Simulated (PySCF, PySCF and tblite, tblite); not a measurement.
# C₈H₁₂O: conformers and averaged spectra, part 2 of 4

PySCF and tblite. Atoms count from 0. Earlier steps stand in the parts before.

## 5. GFN2-xTB relaxation, conformer 7

What the job is given:

```
{"job": {"xc": "GFN2-xTB", "basis": "xTB", "kind": "relax"}, "charge": 0, "multiplicity": 1}
C      3.354700    -0.392300    -1.285200
C      2.329000    -0.167700    -0.685300
C      1.097500     0.093600     0.081200
C      0.345400    -1.216000     0.311800
C     -1.017100    -1.084400     1.007900
C     -2.055000    -0.440100     0.081500
O     -2.101300     0.981600     0.124000
C     -0.872900     1.700000     0.206400
C      0.260300     1.152400    -0.660500
H      4.240100    -0.583500    -1.820300
H      1.376300     0.505400     1.052900
H      0.215900    -1.767400    -0.626100
H      0.971300    -1.868300     0.956900
H     -0.915300    -0.532900     1.939900
H     -1.363900    -2.085700     1.249400
H     -1.923900    -0.757000    -0.944300
H     -3.044900    -0.779500     0.389000
H     -0.582800     1.775800     1.253400
H     -1.113900     2.716700    -0.122500
H      0.919500     2.000200    -0.903900
H     -0.128000     0.766100    -1.606900
```

What it wrote:

```text
step      E/eV     max force
  0    -741.32653    1.340
  1    -741.34332    2.754
  2    -741.36778    0.975
  3    -741.38408    0.372
  4    -741.39031    0.201
  5    -741.39941    0.358
  6    -741.40183    0.178
  7    -741.40363    0.089
  8    -741.40460    0.099
  9    -741.40520    0.067
 10    -741.40552    0.034
 11    -741.40552    0.034
 12    -741.40565    0.038
 13    -741.40578    0.222
 14    -741.40616    0.063
 15    -741.40632    0.067
 16    -741.40690    0.063
 17    -741.40717    0.038
 18    -741.40742    0.033
 19    -741.40765    0.050
 20    -741.40789    0.044
 21    -741.40806    0.028
 22    -741.40817    0.020
 23    -741.40825    0.023
 24    -741.40828    0.018
 25    -741.40830    0.010
 26    -741.40832    0.012
 27    -741.40834    0.016
 28    -741.40836    0.014
 29    -741.40839    0.010
 30    -741.40841    0.009
 31    -741.40843    0.015
 32    -741.40846    0.017
 33    -741.40848    0.013
 34    -741.40851    0.014
 35    -741.40853    0.014
 36    -741.40855    0.015
 37    -741.40857    0.011
 38    -741.40859    0.011
 39    -741.40860    0.010
 40    -741.40861    0.012
 41    -741.40863    0.011
 42    -741.40864    0.008
 43    -741.40864    0.008
 44    -741.40865    0.008
 45    -741.40866    0.010
 46    -741.40867    0.009
 47    -741.40868    0.006
 48    -741.40869    0.006
 49    -741.40869    0.006
 50    -741.40869    0.006
 51    -741.40870    0.005
 52    -741.40870    0.004
 53    -741.40871    0.004
 54    -741.40871    0.006
 55    -741.40872    0.007
 56    -741.40873    0.009
 57    -741.40874    0.009
 58    -741.40876    0.008
 59    -741.40878    0.008
 60    -741.40879    0.007
 61    -741.40879    0.006
 62    -741.40880    0.005
 63    -741.40880    0.004
```

Relaxing gained 0.082 eV and moved the atoms by 0.04 Å on average (rms).

GFN2-xTB relaxation, conformer 8:

What the job is given:

```
{"job": {"xc": "GFN2-xTB", "basis": "xTB", "kind": "relax"}, "charge": 0, "multiplicity": 1}
C      3.068700     0.344000     0.689100
C      2.106300     0.001800     0.032200
C      0.955400    -0.438200    -0.759200
C      0.131900     0.782500    -1.247600
C     -0.801400     1.405000    -0.195000
C     -1.990500     0.504000     0.122500
O     -1.778400    -0.441200     1.156300
C     -0.487900    -1.031600     1.286400
C      0.131900    -1.511100    -0.029200
H      3.898000     0.657000     1.268900
H      1.353200    -0.911800    -1.666700
H      0.812200     1.548600    -1.606100
H     -0.472600     0.471900    -2.096900
H     -1.187700     2.330600    -0.647100
H     -0.252400     1.698400     0.702400
H     -2.822700     1.132900     0.470900
H     -2.341000    -0.021200    -0.762800
H     -0.637200    -1.916800     1.927000
H      0.158000    -0.355600     1.847800
H     -0.647200    -1.890800    -0.693100
H      0.794400    -2.341200     0.199800
```

What it wrote:

```text
step      E/eV     max force
  0    -741.30484    1.567
  1    -741.28840    4.007
  2    -741.35328    0.353
  3    -741.36240    0.299
  4    -741.37525    0.176
  5    -741.38067    0.169
  6    -741.38399    0.126
  7    -741.38587    0.119
  8    -741.38722    0.094
  9    -741.38822    0.059
 10    -741.38898    0.061
 11    -741.38966    0.067
 12    -741.39045    0.065
 13    -741.39140    0.071
 14    -741.39232    0.058
 15    -741.39301    0.056
 16    -741.39352    0.061
 17    -741.39398    0.062
 18    -741.39443    0.054
 19    -741.39487    0.055
 20    -741.39540    0.067
 21    -741.39616    0.069
 22    -741.39722    0.077
 23    -741.39838    0.084
 24    -741.39934    0.071
 25    -741.40009    0.072
 26    -741.40076    0.058
 27    -741.40129    0.054
 28    -741.40162    0.048
 29    -741.40184    0.031
 30    -741.40184    0.031
 31    -741.40195    0.030
 32    -741.40228    0.067
 33    -741.40226    0.173
 34    -741.40245    0.033
 35    -741.40260    0.048
 36    -741.40285    0.102
 37    -741.40309    0.095
 38    -741.40334    0.041
 39    -741.40355    0.034
 40    -741.40374    0.059
 41    -741.40392    0.056
 42    -741.40410    0.030
 43    -741.40426    0.028
 44    -741.40442    0.045
 45    -741.40456    0.043
 46    -741.40468    0.023
 47    -741.40476    0.019
 48    -741.40483    0.026
 49    -741.40489    0.028
 50    -741.40498    0.024
 51    -741.40508    0.028
 52    -741.40518    0.023
 53    -741.40527    0.026
 54    -741.40538    0.025
 55    -741.40548    0.023
 56    -741.40557    0.021
 57    -741.40564    0.023
 58    -741.40572    0.031
 59    -741.40584    0.032
 60    -741.40598    0.026
 61    -741.40609    0.021
 62    -741.40617    0.019
 63    -741.40623    0.023
 64    -741.40629    0.020
 65    -741.40636    0.017
 66    -741.40641    0.015
 67    -741.40644    0.011
 68    -741.40645    0.009
 69    -741.40647    0.009
 70    -741.40648    0.008
 71    -741.40649    0.009
 72    -741.40651    0.012
 73    -741.40654    0.012
 74    -741.40656    0.011
 75    -741.40658    0.010
 76    -741.40659    0.010
 77    -741.40661    0.010
 78    -741.40663    0.010
 79    -741.40664    0.005
 80    -741.40664    0.006
 81    -741.40664    0.005
 82    -741.40665    0.005
 83    -741.40665    0.004
 84    -741.40665    0.003
```

The energy fell by 0.102 eV, and the atoms moved 0.12 Å (root mean square).

## 6. GFN2-xTB relaxation, conformer 9

What the job is given:

```
{"job": {"xc": "GFN2-xTB", "basis": "xTB", "kind": "relax"}, "charge": 0, "multiplicity": 1}
C      2.852600     0.028100    -1.000700
C      1.982900     0.033000    -0.167600
C      0.947000     0.021700     0.880600
C      0.111700    -1.263200     0.866500
C     -0.741900    -1.552200    -0.355000
C     -1.680700    -0.413800    -0.748600
O     -0.924700     0.626900    -1.360200
C     -0.533300     1.688300    -0.492700
C      0.075900     1.284500     0.848000
H      3.592400     0.031300    -1.749700
H      1.454200     0.037300     1.845000
H      0.783100    -2.128700     1.021400
H     -0.554700    -1.259600     1.761400
H     -1.332900    -2.450600    -0.170200
H     -0.082600    -1.772200    -1.204500
H     -2.377500    -0.780100    -1.492400
H     -2.274100    -0.047600     0.100200
H     -1.409800     2.325400    -0.329400
H      0.184200     2.290000    -1.050100
H     -0.734800     1.169100     1.584000
H      0.654200     2.149200     1.213500
```

What it wrote:

```text
step      E/eV     max force
  0    -741.27066    1.148
  1    -741.30905    1.307
  2    -741.30029    2.084
  3    -741.32948    0.365
  4    -741.33825    0.347
  5    -741.35275    0.551
  6    -741.35613    0.249
  7    -741.35768    0.089
  8    -741.35894    0.196
  9    -741.36023    0.212
 10    -741.36111    0.106
 11    -741.36189    0.084
 12    -741.36293    0.182
 13    -741.36441    0.274
 14    -741.36598    0.238
 15    -741.36730    0.102
 16    -741.36837    0.092
 17    -741.36945    0.181
 18    -741.37064    0.193
 19    -741.37187    0.105
 20    -741.37316    0.080
 21    -741.37463    0.168
 22    -741.37625    0.213
 23    -741.37772    0.145
 24    -741.37894    0.078
 25    -741.38003    0.121
 26    -741.38104    0.173
 27    -741.38189    0.138
 28    -741.38253    0.052
 29    -741.38301    0.072
 30    -741.38340    0.099
 31    -741.38367    0.070
 32    -741.38383    0.024
 33    -741.38383    0.024
 34    -741.38389    0.037
 35    -741.38402    0.072
 36    -741.38411    0.020
 37    -741.38417    0.045
 38    -741.38432    0.071
 39    -741.38444    0.055
 40    -741.38457    0.026
 41    -741.38468    0.026
 42    -741.38480    0.050
 43    -741.38491    0.045
 44    -741.38499    0.020
 45    -741.38506    0.017
 46    -741.38513    0.028
 47    -741.38519    0.028
 48    -741.38525    0.018
 49    -741.38530    0.015
 50    -741.38535    0.021
 51    -741.38540    0.024
 52    -741.38544    0.015
 53    -741.38548    0.013
 54    -741.38552    0.018
 55    -741.38557    0.022
 56    -741.38562    0.020
 57    -741.38567    0.017
 58    -741.38573    0.020
 59    -741.38579    0.026
 60    -741.38585    0.021
 61    -741.38592    0.016
 62    -741.38597    0.017
 63    -741.38602    0.021
 64    -741.38606    0.018
 65    -741.38611    0.016
 66    -741.38616    0.018
 67    -741.38620    0.017
 68    -741.38622    0.010
 69    -741.38623    0.009
 70    -741.38625    0.009
 71    -741.38627    0.011
 72    -741.38628    0.010
 73    -741.38630    0.010
 74    -741.38631    0.009
 75    -741.38632    0.009
 76    -741.38633    0.008
 77    -741.38634    0.010
 78    -741.38635    0.010
 79    -741.38637    0.011
 80    -741.38639    0.011
 81    -741.38640    0.009
 82    -741.38642    0.008
 83    -741.38643    0.008
 84    -741.38644    0.007
 85    -741.38644    0.005
 86    -741.38645    0.005
 87    -741.38645    0.005
 88    -741.38646    0.005
 89    -741.38646    0.005
 90    -741.38646    0.004
 91    -741.38646    0.005
 92    -741.38647    0.008
 93    -741.38647    0.007
 94    -741.38647    0.004
```

Relaxing gained 0.116 eV and moved the atoms by 0.13 Å on average (rms).

## 7. Shieldings, conformer 1: CAM-B3LYP/pcSseg-1 in acetone

What the job is given:

```
{"job": {"xc": "CAM-B3LYP", "basis": "pcSseg-1", "solvent": "acetone", "kind": "nmr", "pop": true}, "charge": 0, "multiplicity": 1}
C      3.438033     0.868099    -0.471459
C      2.327552     0.547759    -0.161682
C      0.972265     0.161181     0.191317
C      0.558311    -1.054564    -0.654297
C     -0.687500    -1.759825    -0.123806
C     -1.889038    -0.830389     0.073945
O     -1.708111     0.029094     1.180047
C     -1.207275     1.312291     0.892011
C      0.025930     1.354572    -0.021889
H      4.415231     1.147521    -0.730983
H      0.959182    -0.118745     1.251557
H      0.390032    -0.727267    -1.683994
H      1.384011    -1.770432    -0.669443
H     -0.463743    -2.215277     0.843243
H     -0.970133    -2.555394    -0.816265
H     -2.099593    -0.260211    -0.838757
H     -2.770721    -1.436509     0.310525
H     -0.961045     1.725620     1.874234
H     -2.000283     1.934734     0.445241
H      0.557585     2.286787     0.180394
H     -0.279610     1.377898    -1.070409
```

What it wrote:

```text
coarse grid: 17216 points
cycle   1  E = -386.8051638560  dE =  1.496e+00  |g| = 6.289e-01  |ddm| = 4.173e+00
cycle   2  E = -386.8018959744  dE =  3.268e-03  |g| = 6.984e-01  |ddm| = 1.145e+00
cycle   3  E = -386.8836325328  dE = -8.174e-02  |g| = 8.038e-02  |ddm| = 5.824e-01
cycle   4  E = -386.8847442221  dE = -1.112e-03  |g| = 2.751e-02  |ddm| = 8.276e-02
cycle   5  E = -386.8849175853  dE = -1.734e-04  |g| = 7.322e-03  |ddm| = 3.016e-02
cycle   6  E = -386.8849278234  dE = -1.024e-05  |g| = 3.123e-03  |ddm| = 7.680e-03
cycle   7  E = -386.8849300372  dE = -2.214e-06  |g| = 6.040e-04  |ddm| = 2.332e-03
final grid: 165336 points
cycle   8  E = -386.9762428048  dE = -5.229e-05  |g| = 4.966e-03  |ddm| = 4.517e-02
cycle   9  E = -386.9762432861  dE = -4.813e-07  |g| = 5.066e-03  |ddm| = 9.631e-03
cycle  10  E = -386.9762484608  dE = -5.175e-06  |g| = 6.224e-04  |ddm| = 3.855e-03
cycle  11  E = -386.9762485206  dE = -5.980e-08  |g| = 2.435e-04  |ddm| = 7.386e-04
cycle  12  E = -386.9762485317  dE = -1.114e-08  |g| = 5.168e-05  |ddm| = 2.914e-04
cycle  13  E = -386.9762485323  dE = -5.982e-10  |g| = 1.299e-05  |ddm| = 6.600e-05
converged SCF energy = -386.9762485323

GIAO shielding tensors (ppm)
atom      isotropic    diamagn.    paramagn.     s11        s22        s33       span
  0 C      109.777     257.672    -147.895     36.560     47.256    245.516    208.957
  1 C       86.375     259.756    -173.381    -31.905    -11.454    302.484    334.389
  2 C      157.242     245.972     -88.730    148.316    156.659    166.750     18.434
  3 C      142.749     245.239    -102.490    133.491    137.122    157.633     24.142
  4 C      149.035     245.343     -96.308    139.088    152.486    155.532     16.444
  5 C      113.867     243.753    -129.886     80.530    103.894    157.176     76.646
  6 O      302.434     399.269     -96.835    276.478    299.606    331.220     54.742
  7 C      113.515     239.579    -126.064     83.865     99.744    156.936     73.071
  8 C      142.838     248.628    -105.790    119.682    138.843    169.990     50.308
  9 H       29.875      33.997      -4.122     24.579     24.665     40.381     15.802
 10 H       29.228      29.847      -0.619     24.436     30.573     32.676      8.240
 11 H       30.283      30.903      -0.620     26.930     29.357     34.561      7.631
 12 H       29.634      29.939      -0.304     24.378     29.711     34.813     10.435
 13 H       30.145      29.627       0.518     26.183     28.550     35.703      9.520
 14 H       30.123      28.587       1.536     25.174     28.183     37.013     11.839
 15 H       28.325      29.870      -1.545     24.941     27.070     32.964      8.023
 16 H       27.754      27.484       0.271     21.913     27.481     33.868     11.955
 17 H       27.799      28.340      -0.542     22.406     27.290     33.701     11.295
 18 H       27.772      27.770       0.002     22.494     27.443     33.380     10.886
 19 H       29.728      30.388      -0.661     24.736     29.584     34.862     10.126
 20 H       29.690      31.664      -1.974     27.185     28.681     33.205      6.019
```

Run time: 27 s. Hardware: 1 thread of AMD EPYC 9R45, shared host; peak memory 1.3 GiB.

This run: HOMO -8.57 eV, LUMO 2.48 eV; dipole 1.57 D.

## 8. Shieldings, conformer 2: CAM-B3LYP/pcSseg-1 in acetone

What the job is given:

```
{"job": {"xc": "CAM-B3LYP", "basis": "pcSseg-1", "solvent": "acetone", "kind": "nmr", "pop": false}, "charge": 0, "multiplicity": 1}
C      2.461241    -0.629726    -1.546572
C      1.895550    -0.145773    -0.609273
C      1.193728     0.451052     0.514359
C      0.372733    -0.607412     1.273288
C     -0.565648    -1.407311     0.367912
C     -1.922685    -0.726083     0.141643
O     -1.893302     0.679082     0.062661
C     -0.893770     1.234550    -0.765496
C      0.344277     1.639495     0.039088
H      2.971625    -1.053710    -2.359263
H      1.955008     0.843382     1.202452
H      1.071621    -1.298115     1.751047
H     -0.205116    -0.111770     2.055697
H     -0.761586    -2.384772     0.812550
H     -0.065807    -1.580041    -0.587363
H     -2.382027    -1.143550    -0.769532
H     -2.590031    -0.928576     0.984346
H     -1.337886     2.135091    -1.204459
H     -0.622219     0.552278    -1.579022
H      0.001721     2.201118     0.910727
H      0.963650     2.297732    -0.574128
```

What it wrote:

```text
coarse grid: 17216 points
cycle   1  E = -386.8054969074  dE =  1.501e+00  |g| = 6.277e-01  |ddm| = 4.141e+00
cycle   2  E = -386.8023288786  dE =  3.168e-03  |g| = 6.959e-01  |ddm| = 1.067e+00
cycle   3  E = -386.8833605627  dE = -8.103e-02  |g| = 7.956e-02  |ddm| = 5.679e-01
cycle   4  E = -386.8844285311  dE = -1.068e-03  |g| = 2.829e-02  |ddm| = 7.777e-02
cycle   5  E = -386.8846077406  dE = -1.792e-04  |g| = 8.116e-03  |ddm| = 3.016e-02
cycle   6  E = -386.8846201842  dE = -1.244e-05  |g| = 3.379e-03  |ddm| = 9.166e-03
cycle   7  E = -386.8846227905  dE = -2.606e-06  |g| = 5.933e-04  |ddm| = 2.370e-03
final grid: 165336 points
cycle   8  E = -386.9758473945  dE = -5.592e-05  |g| = 5.090e-03  |ddm| = 3.615e-02
cycle   9  E = -386.9758479664  dE = -5.719e-07  |g| = 5.152e-03  |ddm| = 8.260e-03
cycle  10  E = -386.9758533812  dE = -5.415e-06  |g| = 6.217e-04  |ddm| = 3.779e-03
cycle  11  E = -386.9758534393  dE = -5.817e-08  |g| = 2.580e-04  |ddm| = 6.681e-04
cycle  12  E = -386.9758534519  dE = -1.261e-08  |g| = 4.796e-05  |ddm| = 2.820e-04
cycle  13  E = -386.9758534525  dE = -5.871e-10  |g| = 1.189e-05  |ddm| = 6.652e-05
converged SCF energy = -386.9758534525

GIAO shielding tensors (ppm)
atom      isotropic    diamagn.    paramagn.     s11        s22        s33       span
  0 C      106.731     257.373    -150.642     31.243     37.207    251.743    220.500
  1 C       88.991     267.321    -178.330    -20.759     -7.758    295.490    316.249
  2 C      154.174     243.065     -88.891    144.404    155.358    162.760     18.356
  3 C      154.672     245.806     -91.133    145.281    152.964    165.771     20.490
  4 C      157.273     249.310     -92.037    137.690    161.995    172.135     34.445
  5 C      112.975     240.283    -127.308     82.060    100.023    156.841     74.781
  6 O      303.135     398.883     -95.748    275.929    296.416    337.062     61.133
  7 C      117.643     244.466    -126.823     83.381    103.285    166.262     82.881
  8 C      142.532     246.237    -103.705    135.215    144.527    147.853     12.639
  9 H       29.896      34.210      -4.314     24.356     24.512     40.820     16.465
 10 H       28.709      27.882       0.827     24.664     26.081     35.383     10.719
 11 H       29.912      29.778       0.134     24.181     28.320     37.236     13.055
 12 H       30.022      31.020      -0.999     27.061     27.559     35.444      8.383
 13 H       30.143      29.847       0.296     25.072     28.006     37.351     12.279
 14 H       29.186      32.086      -2.900     25.435     29.297     32.827      7.392
 15 H       27.762      28.364      -0.603     22.580     27.338     33.368     10.788
 16 H       27.911      28.453      -0.542     22.389     27.183     34.160     11.771
 17 H       27.814      28.261      -0.447     21.780     27.573     34.088     12.309
 18 H       28.011      30.654      -2.643     24.379     28.052     31.603      7.225
 19 H       29.936      30.091      -0.155     26.015     27.805     35.989      9.974
 20 H       30.043      29.458       0.585     25.310     28.656     36.162     10.852
```

It took 26 s on 1 thread of AMD EPYC 9R45, shared host; peak memory 1.3 GiB.

In short: HOMO -8.61 eV, LUMO 2.20 eV; dipole 1.10 D.

## 9. Shieldings, conformer 3: CAM-B3LYP/pcSseg-1 in acetone

What the job is given:

```
{"job": {"xc": "CAM-B3LYP", "basis": "pcSseg-1", "solvent": "acetone", "kind": "nmr", "pop": false}, "charge": 0, "multiplicity": 1}
C      3.637364    -0.052286     0.183997
C      2.457887     0.018013     0.372341
C      1.021255     0.100762     0.576423
C      0.347918    -1.170289     0.033457
C     -1.090898    -1.323004     0.529429
C     -2.115951    -0.580294    -0.340768
O     -1.673886     0.630642    -0.905056
C     -1.024857     1.526890    -0.029146
C      0.498458     1.380851    -0.088343
H      4.672789    -0.112878     0.027108
H      0.837331     0.158258     1.658105
H      0.363865    -1.151637    -1.057595
H      0.932239    -2.032307     0.364176
H     -1.152569    -0.970796     1.562029
H     -1.370864    -2.377950     0.533624
H     -2.383532    -1.191879    -1.206885
H     -3.028892    -0.406929     0.253053
H     -1.393123     1.412972     0.997874
H     -1.293340     2.529904    -0.379385
H      0.957309     2.247074     0.393352
H      0.792578     1.381826    -1.140056
```

What it wrote:

```text
coarse grid: 17216 points
cycle   1  E = -386.8061638475  dE =  1.496e+00  |g| = 6.287e-01  |ddm| = 4.198e+00
cycle   2  E = -386.8031679773  dE =  2.996e-03  |g| = 6.970e-01  |ddm| = 1.085e+00
cycle   3  E = -386.8845168420  dE = -8.135e-02  |g| = 7.963e-02  |ddm| = 5.614e-01
cycle   4  E = -386.8856058827  dE = -1.089e-03  |g| = 2.710e-02  |ddm| = 7.847e-02
cycle   5  E = -386.8857748264  dE = -1.689e-04  |g| = 6.838e-03  |ddm| = 2.988e-02
cycle   6  E = -386.8857837547  dE = -8.928e-06  |g| = 2.906e-03  |ddm| = 7.468e-03
final grid: 165336 points
cycle   7  E = -386.9767751232  dE = -4.776e-05  |g| = 6.462e-03  |ddm| = 3.735e-02
cycle   8  E = -386.9767694597  dE =  5.663e-06  |g| = 8.248e-03  |ddm| = 1.105e-02
cycle   9  E = -386.9767852657  dE = -1.581e-05  |g| = 9.280e-04  |ddm| = 5.816e-03
cycle  10  E = -386.9767854507  dE = -1.850e-07  |g| = 2.569e-04  |ddm| = 7.878e-04
cycle  11  E = -386.9767854655  dE = -1.482e-08  |g| = 7.280e-05  |ddm| = 3.413e-04
cycle  12  E = -386.9767854665  dE = -9.883e-10  |g| = 2.415e-05  |ddm| = 7.540e-05
converged SCF energy = -386.9767854665

GIAO shielding tensors (ppm)
atom      isotropic    diamagn.    paramagn.     s11        s22        s33       span
  0 C      109.764     257.752    -147.988     38.562     43.687    247.044    208.482
  1 C       87.060     259.551    -172.491    -26.669    -13.939    301.788    328.458
  2 C      150.323     245.990     -95.667    139.382    150.694    160.893     21.510
  3 C      149.983     246.433     -96.451    132.347    151.231    166.370     34.023
  4 C      152.365     249.039     -96.674    136.480    149.352    171.263     34.784
  5 C      112.570     239.231    -126.661     81.287     99.741    156.681     75.395
  6 O      303.625     399.688     -96.063    276.553    297.711    336.612     60.059
  7 C      115.228     243.359    -128.131     82.349    104.959    158.376     76.028
  8 C      140.618     246.241    -105.624    131.731    134.519    155.603     23.872
  9 H       29.901      33.960      -4.060     24.609     24.640     40.452     15.843
 10 H       29.503      29.220       0.283     25.266     29.230     34.013      8.747
 11 H       29.993      31.378      -1.385     27.458     29.066     33.456      5.998
 12 H       29.787      30.588      -0.800     23.639     30.177     35.547     11.908
 13 H       29.981      31.392      -1.410     26.928     28.582     34.434      7.506
 14 H       29.893      29.333       0.561     24.892     28.080     36.708     11.816
 15 H       27.878      28.256      -0.378     22.518     27.082     34.035     11.517
 16 H       27.753      27.337       0.416     22.446     27.371     33.442     10.996
 17 H       28.293      29.862      -1.570     24.665     27.399     32.814      8.148
 18 H       27.730      27.888      -0.159     21.763     27.631     33.796     12.033
 19 H       29.801      29.515       0.286     25.059     29.008     35.336     10.277
 20 H       30.087      30.553      -0.466     26.298     29.774     34.189      7.892
```

Run time: 25 s. Hardware: 1 thread of AMD EPYC 9R45, shared host; peak memory 1.3 GiB.

This run: HOMO -8.59 eV, LUMO 2.32 eV; dipole 1.97 D.

(Part 2 of 4 ends here.)
